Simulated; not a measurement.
# GaP₂H (triplet): wave-function methods side by side at a displaced geometry (v1), cc-pVDZ

One table from this session's results is given with a row withheld; the runs are named, their logs left out.

Method: cc-pVDZ, core rule «outside noble gas», up to 24 orbitals frozen; program: unnamed code, Gaussian basis.

Plan: UHF; CCSD(T) on ROHF; CCSD(T) on UHF; BCCD(T) on ROHF; CISD; CCSDT(Q) on ROHF; CCSDT(Q) on UHF.

34 further runs of the same task are left out: 5 for a known fault of the program, 19 that didn't finish, 10 set aside as unsound or not needed.

**The system**

The geometry is a PBE0/def2-TZVP stationary point (not a proven minimum) with its atoms shifted at random (size 0.040 Å). No spin-orbit coupling is included. The filled d shell of Ga may be among the frozen orbitals whatever the setting's name suggests; the logs give the count.

4 atoms, charge 0, spin multiplicity 3.

Atoms are counted from 1 here; the program's logs count them from 0.

Bond lengths: P1–Ga2 2.227 Å, Ga2–P3 2.222 Å, P3–H4 1.376 Å. Angles: P1–Ga2–P3 178.5°, Ga2–P3–H4 85.7°.

The first run:

Contents of in.yaml:

```yaml
crystal:
  periodic: [false, false, false]
  atoms:
    - {symbol: P, position_ang: [0.002319, -0.310297, 2.756238]}
    - {symbol: Ga, position_ang: [0.001541, -0.349110, 0.529266]}
    - {symbol: P, position_ang: [0.049451, -0.354395, -1.692053]}
    - {symbol: H, position_ang: [-0.053311, 1.013802, -1.593451]}
basis:
  gaussian: {orbitals: cc-pVDZ}
magnetization: {spin_polarized: true, initial_magnetization: 2}
hamiltonian: {xc: hf}
output: {orbitals: {seedname: orbitals}}
```

Started as:

```console
$ dft run in.yaml --threads 1 --pin off --events-out ev --progress --plain --max-ram 2393MiB
```

Steps of the session up to this table: UHF; CCSD(T) on ROHF; CCSD(T) on UHF; BCCD(T) on ROHF; CISD; CCSDT(Q) on ROHF; CCSDT(Q) on UHF.

One table of the session follows, with a row left open; its other results are not shown here.

```
   method  from RCCSDT(Q) (kcal/mol)
      UHF                    +188.00
     RMP2                     +34.34
     UMP2                     +41.62
    RCCSD                     +11.85
    UCCSD                     +10.61
 RCCSD(T)                      +2.10
 UCCSD(T)                      +2.44
  BCCD(T)                          ?
   RCCSDT                      +1.02
   UCCSDT                      +0.77
RCCSDT(Q)                          0
UCCSDT(Q)                      -0.12
```

**Question.** Estimate the row for BCCD(T).

**Answer.** from RCCSDT(Q) (kcal/mol): +2.24. In the column «from RCCSDT(Q) (kcal/mol)» it lies between RCCSD(T) (+2.10) and UCCSD(T) (+2.44).

Not comparable, so not listed: CISD (they don't share determinant, frozen orbitals or solution with the rows shown, or repeat one).

Caveats from the session: The report flags that the cluster equations may have other roots. Left out of the table: ROHF (another determinant or state than the rows shown). The program flags RCCSD(T), UCCSD(T), BCCD(T), RCCSDT(Q) as in doubt, so the zero of the table is itself unsure. Warnings: spin contamination; coupled cluster took another determinant than the lowest; large T1 diagnostic. Restricted and unrestricted rows rest on different reference determinants; where their highest levels disagree by more than a few hundredths of an eV, they describe different states and don't form one ladder. Warnings in the runs' records: large orbital response.

Time and hardware: 7 timed runs behind this (inputs of 4 atoms) took 9 s to 5.7 min of wall time each (median 48 s), on one thread of Arm Neoverse V1. Among them: BCCD(T)/cc-pVDZ, 48 s; CCSD(T)/cc-pVDZ (2 runs), 44 to 59 s each; CCSDT(Q)/cc-pVDZ (2 runs), 4.2 to 5.7 min each. The times give a sense of scale, and aren't a controlled comparison. The hosts were shared, and the program was a development build.
